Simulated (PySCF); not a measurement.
# C₅H₉NO₂: a tour of settings, part 2 of 2

PySCF 2.14.0. Atoms count from 0.

### Step 5. Indirect couplings: PBE0/def2-SVPD

What the job is given:

```
{"job": {"kind": "j", "xc": "PBE0", "basis": "def2-SVPD"}, "charge": 0, "multiplicity": 1}
C      2.613098     0.653565    -0.209291
N      1.178065     0.568327    -0.341607
C      0.460661    -0.409594     0.233701
O      0.921237    -1.350152     0.835285
C     -1.069803    -0.244528     0.009950
C     -1.829568    -1.426056     0.593805
C     -1.464814     1.066378     0.613977
O     -1.132303     2.140961     0.182048
H      3.073271     0.763508    -1.191919
H      2.898106     1.502049     0.416037
H      2.960366    -0.267968     0.254715
H      0.691900     1.381707    -0.695818
H     -1.204707    -0.186663    -1.075561
H     -1.653338    -1.492685     1.664460
H     -1.480755    -2.350516     0.141671
H     -2.896645    -1.322190     0.411924
H     -2.071769     0.985888     1.533270
```

Level: PBE0/def2-SVPD indirect spin-spin coupling, non-relativistic, gas phase.

Output:

```text
coarse grid: 14248 points
cycle   1  E = -400.1469676817  dE =  1.223e+00  |g| = 1.043e+00  |ddm| = 6.116e+00
cycle   2  E = -399.3139537160  dE =  8.330e-01  |g| = 2.298e+00  |ddm| = 5.121e+00
cycle   3  E = -400.3625733634  dE = -1.049e+00  |g| = 1.867e-01  |ddm| = 4.107e+00
cycle   4  E = -400.3685556540  dE = -5.982e-03  |g| = 1.066e-01  |ddm| = 3.938e-01
cycle   5  E = -400.3705263155  dE = -1.971e-03  |g| = 4.592e-02  |ddm| = 1.618e-01
cycle   6  E = -400.3709578444  dE = -4.315e-04  |g| = 7.323e-03  |ddm| = 6.202e-02
cycle   7  E = -400.3709674381  dE = -9.594e-06  |g| = 2.973e-03  |ddm| = 1.654e-02
final grid: 137800 points
cycle   8  E = -400.4360820455  dE = -1.227e-05  |g| = 1.665e-02  |ddm| = 1.463e-01
cycle   9  E = -400.4359184297  dE =  1.636e-04  |g| = 3.338e-02  |ddm| = 5.669e-02
cycle  10  E = -400.4361368493  dE = -2.184e-04  |g| = 2.307e-03  |ddm| = 3.969e-02
cycle  11  E = -400.4361380104  dE = -1.161e-06  |g| = 2.575e-04  |ddm| = 3.325e-03
cycle  12  E = -400.4361380202  dE = -9.750e-09  |g| = 1.614e-04  |ddm| = 6.283e-04
cycle  13  E = -400.4361380252  dE = -5.007e-09  |g| = 4.143e-05  |ddm| = 2.738e-04
cycle  14  E = -400.4361380254  dE = -2.576e-10  |g| = 2.213e-05  |ddm| = 8.103e-05
converged SCF energy = -400.4361380254

Indirect spin-spin couplings (Hz)
  i      j    bonds     total        FC       PSO       DSO        SD
  0 C    1 N    1    -28.091   -27.439    -0.060    -0.099    -0.494
  0 C    2 C    2     -2.058    -1.816    -0.228    -0.014         -
  0 C    3 O    3     -2.104    -2.450     0.342     0.004         -
  0 C    4 C    3      2.530     2.574     0.023    -0.068         -
  0 C    5 C    4      1.093     1.117     0.038    -0.063         -
  0 C    6 C    4     -0.337    -0.336     0.045    -0.046         -
  0 C    8 H    1    174.826   173.533     0.573     0.720         -
  0 C    9 H    1    174.403   173.114     0.557     0.732         -
  0 C   10 H    1    174.956   173.781     0.392     0.783         -
  0 C   11 H    2      0.352     0.434     0.367    -0.448         -
  0 C   15 H    5      0.486     0.563     0.197    -0.274         -
  0 C   16 H    5     -0.156    -0.088     0.186    -0.254         -
  1 N    2 C    1    -47.589   -50.531     3.171    -0.146    -0.082
  1 N    3 O    2      4.344     5.820    -2.326    -0.015     0.865
  1 N    4 C    2    -10.618   -10.810     0.193    -0.022     0.021
  1 N    5 C    3     -0.578    -0.598    -0.005     0.026    -0.002
  1 N    6 C    3     -0.145    -0.070    -0.032    -0.018    -0.024
  1 N    7 O    4      2.371     2.516    -0.134     0.012    -0.023
  1 N    8 H    2      1.676     1.786    -0.139     0.037    -0.008
  1 N    9 H    2      2.624     2.719    -0.154     0.044     0.014
  1 N   10 H    2      3.592     3.812    -0.212     0.015    -0.023
  1 N   11 H    1   -111.933  -109.721    -1.673    -0.509    -0.030
  1 N   12 H    3     -1.571    -1.559     0.052    -0.080     0.016
  1 N   15 H    4     -0.410    -0.437    -0.102     0.125     0.003
  1 N   16 H    4     -0.508    -0.534    -0.083     0.106     0.002
  2 C    3 O    1      2.223    -8.434    10.788    -0.131         -
  2 C    4 C    1     85.955    86.551    -0.968     0.372         -
  2 C    5 C    2     -4.115    -4.065    -0.115     0.065         -
  2 C    6 C    2     -8.304    -8.397    -0.032     0.125         -
  2 C    7 O    3     -4.580    -4.118    -0.450    -0.011         -
  2 C    8 H    3      5.223     5.385     0.181    -0.343         -
  2 C    9 H    3      2.356     2.493     0.115    -0.252         -
  2 C   10 H    3      4.901     5.234    -0.506     0.173         -
  2 C   11 H    2      0.952     2.189    -0.994    -0.243         -
  2 C   12 H    2    -13.979   -14.035    -0.282     0.339         -
  2 C   13 H    3      2.776     2.862    -0.257     0.170         -
  2 C   14 H    3      2.782     2.845    -0.250     0.187         -
  2 C   15 H    3     11.652    11.754     0.189    -0.292         -
  2 C   16 H    3      1.083     1.065     0.061    -0.042         -
  3 O    4 C    2     -6.342    -7.184     0.833     0.009         -
  3 O    5 C    3     -3.540    -3.640     0.115    -0.015         -
  3 O    6 C    3     -1.272    -1.027    -0.267     0.022         -
  3 O    8 H    4     -0.737    -0.964     0.061     0.166         -
  3 O    9 H    4     -1.032    -1.227     0.066     0.129         -
  3 O   10 H    4      0.534     0.316     0.441    -0.223         -
  3 O   11 H    3      0.227    -1.386     1.196     0.417         -
  3 O   12 H    3     -0.975    -1.301     0.111     0.215         -
  3 O   13 H    4     -0.224    -0.333     0.230    -0.121         -
  3 O   14 H    4     -0.305    -0.367     0.182    -0.120         -
  3 O   15 H    4     -0.544    -0.635    -0.105     0.195         -
  3 O   16 H    4     -0.377    -0.328    -0.148     0.100         -
  4 C    5 C    1     82.441    82.489    -0.290     0.242         -
  4 C    6 C    1     90.693    92.478    -2.098     0.313         -
  4 C    7 O    2     -0.923    -3.081     2.137     0.022         -
  4 C    8 H    4     -0.274    -0.219     0.180    -0.235         -
  4 C    9 H    4     -0.471    -0.410     0.172    -0.233         -
  4 C   10 H    4     -0.444    -0.348     0.148    -0.244         -
  4 C   11 H    3      0.894     0.849    -0.275     0.320         -
  4 C   12 H    1    163.276   161.387     0.633     1.256         -
  4 C   13 H    2     -8.836    -8.941     0.099     0.006         -
  4 C   14 H    2     -7.270    -7.352     0.081     0.001         -
  4 C   15 H    2     -5.500    -5.544     0.078    -0.034         -
  4 C   16 H    2     22.201    22.600    -0.352    -0.047         -
  5 C    6 C    2      0.058     0.130    -0.119     0.047         -
  5 C    7 O    3     -1.516    -1.680     0.116     0.049         -
  5 C   11 H    4      0.383     0.481     0.170    -0.269         -
  5 C   12 H    2     -5.292    -5.267     0.073    -0.098         -
  5 C   13 H    1    159.839   158.228     0.837     0.774         -
  5 C   14 H    1    163.616   162.042     0.829     0.744         -
  5 C   15 H    1    155.167   153.424     1.023     0.720         -
  5 C   16 H    3      2.783     2.699    -0.100     0.184         -
  6 C    7 O    1      7.390   -10.912    18.376    -0.074         -
  6 C    8 H    5      0.420     0.487     0.172    -0.239         -
  6 C    9 H    5      0.501     0.506     0.086    -0.091         -
  6 C   11 H    4     -0.269    -0.083    -0.501     0.315         -
  6 C   12 H    2    -12.015   -11.811    -0.290     0.086         -
  6 C   13 H    3      4.513     4.669    -0.336     0.181         -
  6 C   14 H    3     16.308    16.449     0.192    -0.333         -
  6 C   15 H    3      3.048     3.115    -0.222     0.155         -
  6 C   16 H    1    213.996   214.149    -1.302     1.149         -
  7 O    9 H    6     -0.319    -0.218    -0.085    -0.016         -
  7 O   10 H    6     -0.346    -0.329    -0.140     0.122         -
  7 O   11 H    5      1.524     1.673     0.273    -0.422         -
  7 O   12 H    3     -4.761    -5.216     0.424     0.031         -
  7 O   13 H    4      0.737     0.244     0.322     0.172         -
  7 O   14 H    4     -0.391    -0.656     0.051     0.215         -
  7 O   15 H    4      0.585     0.215     0.223     0.147         -
  7 O   16 H    2     -4.544    -7.829     2.928     0.357         -
  8 H    9 H    2    -12.466   -11.895     2.048    -2.619         -
  8 H   10 H    2    -14.900   -14.321     1.913    -2.492         -
  8 H   11 H    3      1.159     1.351     0.711    -0.903         -
  8 H   12 H    5      0.305     0.403     0.348    -0.446         -
  8 H   13 H    6     -0.220     0.030     0.721    -0.971         -
  8 H   14 H    6     -0.186    -0.013     0.487    -0.659         -
  8 H   15 H    6     -0.197     0.035     0.690    -0.923         -
  8 H   16 H    6     -0.265     0.039     0.849    -1.154         -
  9 H   10 H    2    -14.731   -14.175     1.868    -2.424         -
  9 H   11 H    3      1.710     1.829     0.501    -0.621         -
  9 H   12 H    5      0.608     0.871     0.848    -1.112         -
  9 H   13 H    6     -0.166     0.001     0.457    -0.624         -
  9 H   14 H    6     -0.225     0.018     0.701    -0.944         -
  9 H   15 H    6     -0.281    -0.040     0.711    -0.953         -
 10 H   11 H    3      9.344    10.201     2.596    -3.453         -
 10 H   12 H    5     -0.252     0.024     0.744    -1.020         -
 10 H   15 H    6     -0.261    -0.007     0.743    -0.997         -
 10 H   16 H    6     -0.249    -0.007     0.659    -0.901         -
 11 H   13 H    5     -0.332    -0.016     0.847    -1.163         -
 11 H   14 H    5     -0.318    -0.014     0.823    -1.128         -
 11 H   16 H    5     -0.502    -0.059     0.800    -1.243         -
 12 H   13 H    3      9.590    10.330     1.869    -2.608         -
 12 H   14 H    3      2.357     2.349     0.117    -0.109         -
 12 H   15 H    3      2.745     2.787     0.225    -0.267         -
 12 H   16 H    3      1.014     1.749     1.479    -2.213         -
 13 H   14 H    2    -15.108   -14.713     1.803    -2.198         -
 13 H   15 H    2    -13.182   -12.729     2.003    -2.456         -
 13 H   16 H    4      0.356    -0.068    -1.053     1.477         -
 14 H   15 H    2    -14.228   -13.746     2.032    -2.513         -
 14 H   16 H    4     -0.518    -0.153     1.130    -1.496         -
 15 H   16 H    4      0.189    -0.048    -0.522     0.759         -
```

Wall time 91 s (1 thread of Arm Neoverse N1, shared host); peak memory 0.99 GiB.

The basis is not made for couplings: without tight functions at the nuclei these values are rough.

In short: J(C6,H16) 214.0 Hz, J(C0,H8) 174.7 Hz, J(C4,H12) 163.3 Hz (means over like pairs).

### Step 6. J couplings: KT2/IGLO-II

The job, as its differences from that of step 5:

```diff
@@ -1,2 +1,2 @@
-{"job": {"kind": "j", "xc": "PBE0", "basis": "def2-SVPD"}, "charge": 0, "multiplicity": 1}
+{"job": {"kind": "j", "xc": "KT2", "basis": "IGLO-II"}, "charge": 0, "multiplicity": 1}
 C      2.613098     0.653565    -0.209291
```

With the program's defaults for keys left out, this is: KT2/IGLO-II indirect spin-spin coupling, non-relativistic, gas phase.

Output:

```text
coarse grid: 14248 points
cycle   1  E = -407.5031825283  dE =  1.171e+00  |g| = 1.300e+00  |ddm| = 3.186e+00
cycle   2  E = -405.2758889861  dE =  2.227e+00  |g| = 3.372e+00  |ddm| = 5.536e+00
cycle   3  E = -407.7717207761  dE = -2.496e+00  |g| = 4.792e-01  |ddm| = 4.992e+00
cycle   4  E = -407.8087384501  dE = -3.702e-02  |g| = 3.020e-01  |ddm| = 5.701e-01
cycle   5  E = -407.8216501033  dE = -1.291e-02  |g| = 1.727e-01  |ddm| = 2.909e-01
cycle   6  E = -407.8277485860  dE = -6.098e-03  |g| = 3.271e-02  |ddm| = 1.398e-01
cycle   7  E = -407.8279256117  dE = -1.770e-04  |g| = 1.428e-02  |ddm| = 3.434e-02
cycle   8  E = -407.8279683907  dE = -4.278e-05  |g| = 2.899e-03  |ddm| = 1.330e-02
cycle   9  E = -407.8279699171  dE = -1.526e-06  |g| = 1.154e-03  |ddm| = 3.205e-03
final grid: 137800 points
cycle  10  E = -407.7961274356  dE = -8.048e-04  |g| = 2.193e-02  |ddm| = 4.848e-02
cycle  11  E = -407.7959178400  dE =  2.096e-04  |g| = 3.639e-02  |ddm| = 3.796e-02
cycle  12  E = -407.7961769783  dE = -2.591e-04  |g| = 1.481e-02  |ddm| = 3.238e-02
cycle  13  E = -407.7962158189  dE = -3.884e-05  |g| = 2.686e-03  |ddm| = 1.278e-02
cycle  14  E = -407.7962172295  dE = -1.411e-06  |g| = 1.138e-03  |ddm| = 3.262e-03
cycle  15  E = -407.7962175018  dE = -2.723e-07  |g| = 4.208e-04  |ddm| = 1.232e-03
cycle  16  E = -407.7962175337  dE = -3.186e-08  |g| = 1.137e-04  |ddm| = 3.162e-04
cycle  17  E = -407.7962175362  dE = -2.535e-09  |g| = 2.902e-05  |ddm| = 8.700e-05
cycle  18  E = -407.7962175364  dE = -1.654e-10  |g| = 1.030e-05  |ddm| = 2.871e-05
converged SCF energy = -407.7962175364

Indirect spin-spin couplings (Hz)
  i      j    bonds     total        FC       PSO       DSO        SD
  0 C    1 N    1     -5.317    -4.661     0.006    -0.097    -0.565
  0 C    2 C    2     -0.832    -0.574    -0.244    -0.014         -
  0 C    3 O    3     -0.665    -1.002     0.332     0.005         -
  0 C    4 C    3      0.451     0.481     0.038    -0.068         -
  0 C    5 C    4      0.681     0.695     0.050    -0.063         -
  0 C    6 C    4     -0.223    -0.232     0.055    -0.047         -
  0 C    8 H    1    130.219   129.065     0.426     0.728         -
  0 C    9 H    1    129.469   128.315     0.415     0.740         -
  0 C   10 H    1    129.890   128.896     0.197     0.797         -
  0 C   11 H    2      3.367     3.349     0.463    -0.446         -
  0 C   15 H    5      0.673     0.700     0.247    -0.274         -
  1 N    2 C    1    -11.382   -14.254     3.186    -0.147    -0.167
  1 N    3 O    2     -1.874    -0.444    -2.426    -0.015     1.012
  1 N    4 C    2     -7.087    -7.294     0.207    -0.023     0.023
  1 N    5 C    3      0.010    -0.004    -0.009     0.026    -0.002
  1 N    6 C    3      0.416     0.494    -0.030    -0.018    -0.029
  1 N    7 O    4      0.641     0.795    -0.141     0.012    -0.026
  1 N    8 H    2     -0.366    -0.263    -0.140     0.037    -0.000
  1 N    9 H    2      1.179     1.276    -0.161     0.045     0.020
  1 N   10 H    2      2.054     2.279    -0.222     0.015    -0.018
  1 N   11 H    1    -91.399   -88.954    -1.571    -0.524    -0.350
  1 N   12 H    3     -0.758    -0.761     0.065    -0.082     0.020
  1 N   13 H    4      0.166     0.141    -0.080     0.101     0.003
  1 N   15 H    4     -0.558    -0.561    -0.125     0.124     0.003
  1 N   16 H    4     -0.823    -0.822    -0.107     0.105     0.001
  2 C    3 O    1     42.702    32.556    10.273    -0.127         -
  2 C    4 C    1     26.745    27.471    -1.098     0.373         -
  2 C    5 C    2     -1.272    -1.204    -0.133     0.065         -
  2 C    6 C    2     -1.303    -1.361    -0.068     0.125         -
  2 C    7 O    3     -0.766    -0.276    -0.479    -0.011         -
  2 C    8 H    3      4.608     4.689     0.261    -0.342         -
  2 C    9 H    3      1.439     1.526     0.163    -0.251         -
  2 C   10 H    3      4.312     4.696    -0.561     0.176         -
  2 C   11 H    2      5.271     6.309    -0.800    -0.237         -
  2 C   12 H    2     -8.930    -8.939    -0.331     0.341         -
  2 C   13 H    3      2.235     2.363    -0.301     0.173         -
  2 C   14 H    3      2.243     2.352    -0.297     0.189         -
  2 C   15 H    3     11.353    11.389     0.254    -0.290         -
  2 C   16 H    3      0.996     0.963     0.074    -0.041         -
  3 O    4 C    2     -0.442    -1.286     0.834     0.010         -
  3 O    5 C    3     -1.285    -1.354     0.084    -0.014         -
  3 O    6 C    3     -0.365    -0.088    -0.299     0.023         -
  3 O   10 H    4      0.295     0.102     0.416    -0.223         -
  3 O   11 H    3      0.630    -0.801     1.013     0.419         -
  3 O   12 H    3     -0.249    -0.477     0.011     0.217         -
  3 O   15 H    4     -0.602    -0.643    -0.155     0.195         -
  3 O   16 H    4     -0.386    -0.286    -0.201     0.101         -
  4 C    5 C    1     27.767    27.937    -0.410     0.241         -
  4 C    6 C    1     24.213    26.212    -2.312     0.313         -
  4 C    7 O    2      2.954     0.787     2.144     0.023         -
  4 C    8 H    4     -0.226    -0.213     0.222    -0.234         -
  4 C    9 H    4     -0.435    -0.414     0.211    -0.232         -
  4 C   10 H    4     -0.414    -0.365     0.194    -0.244         -
  4 C   11 H    3      0.425     0.435    -0.333     0.323         -
  4 C   12 H    1    127.981   126.321     0.395     1.265         -
  4 C   13 H    2     -6.068    -6.164     0.087     0.009         -
  4 C   14 H    2     -3.887    -3.947     0.054     0.005         -
  4 C   15 H    2     -2.001    -2.012     0.041    -0.029         -
  4 C   16 H    2     25.614    25.986    -0.327    -0.045         -
  5 C    6 C    2      1.738     1.824    -0.133     0.046         -
  5 C    7 O    3     -0.219    -0.371     0.102     0.049         -
  5 C   11 H    4      0.495     0.541     0.222    -0.269         -
  5 C   12 H    2     -1.952    -1.936     0.081    -0.097         -
  5 C   13 H    1    122.702   121.214     0.705     0.783         -
  5 C   14 H    1    126.841   125.408     0.678     0.754         -
  5 C   15 H    1    119.073   117.456     0.892     0.725         -
  5 C   16 H    3      2.556     2.506    -0.135     0.185         -
  6 C    7 O    1     46.089    28.612    17.546    -0.069         -
  6 C    8 H    5      0.476     0.509     0.206    -0.238         -
  6 C    9 H    5      0.528     0.533     0.085    -0.090         -
  6 C   11 H    4     -0.308    -0.042    -0.581     0.315         -
  6 C   12 H    2     -6.595    -6.358    -0.326     0.089         -
  6 C   13 H    3      4.083     4.259    -0.358     0.182         -
  6 C   14 H    3     16.506    16.568     0.270    -0.332         -
  6 C   15 H    3      2.491     2.580    -0.245     0.156         -
  6 C   16 H    1    167.732   167.911    -1.349     1.170         -
  7 O    9 H    6     -0.237    -0.156    -0.065    -0.016         -
  7 O   10 H    6     -0.323    -0.287    -0.158     0.123         -
  7 O   11 H    5      0.997     1.106     0.310    -0.419         -
  7 O   12 H    3     -1.428    -1.857     0.396     0.033         -
  7 O   13 H    4      0.610     0.222     0.214     0.173         -
  7 O   14 H    4     -0.403    -0.597    -0.021     0.216         -
  7 O   15 H    4      0.417     0.133     0.135     0.149         -
  7 O   16 H    2     -4.076    -7.181     2.745     0.361         -
  8 H    9 H    2    -12.975   -12.874     2.487    -2.589         -
  8 H   10 H    2    -15.827   -15.702     2.334    -2.459         -
  8 H   11 H    3      1.062     1.209     0.729    -0.876         -
  8 H   12 H    5      0.521     0.576     0.389    -0.444         -
  9 H   10 H    2    -15.787   -15.671     2.275    -2.391         -
  9 H   11 H    3      1.867     2.016     0.447    -0.596         -
  9 H   12 H    5      1.205     1.294     1.019    -1.108         -
 10 H   11 H    3     13.610    13.716     3.327    -3.433         -
 11 H   12 H    4     -0.561    -0.628    -1.604     1.671         -
 11 H   13 H    5     -0.173    -0.041     1.026    -1.158         -
 11 H   16 H    5     -0.210    -0.049     1.078    -1.239         -
 12 H   13 H    3     15.647    15.785     2.457    -2.596         -
 12 H   14 H    3      2.870     2.934     0.030    -0.094         -
 12 H   15 H    3      3.862     3.947     0.166    -0.251         -
 12 H   16 H    3      1.848     2.058     1.990    -2.200         -
 13 H   14 H    2    -16.751   -16.744     2.159    -2.167         -
 13 H   15 H    2    -13.988   -13.972     2.408    -2.424         -
 13 H   16 H    4     -0.248    -0.351    -1.379     1.482         -
 14 H   15 H    2    -15.449   -15.412     2.445    -2.481         -
 14 H   16 H    4     -0.684    -0.622     1.427    -1.489         -
```

It took 74 s on 1 thread of Arm Neoverse N1, shared host; peak memory 0.77 GiB.

This run: J(C6,H16) 167.7 Hz, J(C0,H8) 129.9 Hz, J(C4,H12) 128.0 Hz (means over like pairs).

### Step 7. Run by run: spin-spin couplings

Couplings (Hz), each a mean over the pairs like the one named, with basis size and wall time:

```
           run  C6–H16  C4–H12  C0–H8  C5–H13  N1–H11  C4–C5  C6–O7  functions  time
     KT3/3-21G   126.4   112.8  107.6   104.3   -67.0   29.6   26.9         90  21 s
PBE0/def2-SVPD   214.0   163.3  174.7   159.5  -111.9   82.4    7.4        238  91 s
   KT2/IGLO-II   167.7   128.0  129.9   122.9   -91.4   27.8   46.1        230  74 s
```

### Step 8. Summary of results

The summary covers parts 1 to 2.

| quantity | value |
| --- | --- |
| ¹³C shifts against TMS (HSE06/pcSseg-1) | 214.6, 166.2, 55.6, 27.3, 12.0 ppm |
| ¹H shifts against TMS (HSE06/pcSseg-1, means over atoms taken as alike) | 9.80, 6.18, 3.06, 2.92, 1.51 ppm |
| ¹⁵N shifts against NH3 (HSE06/pcSseg-1) | 120.4 ppm |
| ¹⁷O shifts against H2O (HSE06/pcSseg-1) | 690.7, 394.1 ppm |
| largest coupling of the table (KT3/3-21G) | ¹J(C,H) C6–H16, 126.4 Hz |
| range of J(C6,H16), mean over like pairs | 126.4 to 214.0 Hz |
| property runs in this session | 5, of which 0 failed and 1 gave unsound results |

What this shows: Single values in the summary come from the first run of each kind that ended normally (HSE06/pcSseg-1; KT3/3-21G), which need not be the best level. The most deshielded carbon is C6 (aldehyde carbonyl carbon), at 214.6 ppm: low-lying n→π* states of the double bond to the heteroatom give a large paramagnetic term (-278 ppm). H16 (hydrogen on an aldehyde carbonyl carbon) lies farthest downfield among hydrogen, at 9.80 ppm; the C=O anisotropy and electron withdrawal place aldehyde protons far downfield. At HSE06/pcSseg-1: The largest span, 1324 ppm, is at O7, where the paramagnetic term is -757 ppm. In the run at KT3/3-21G, the largest coupling of the table is C6–H16, 126.4 Hz, of which the Fermi-contact term gives 125.8 Hz. Couplings across rotatable bonds belong to this one conformer; where others are populated, the observed values are averages. The coupling C6–H16, as a mean over pairs of its kind, runs from 126.4 Hz (KT3/3-21G) to 214.0 Hz (PBE0/def2-SVPD). Couplings from bases without tight functions are rough.
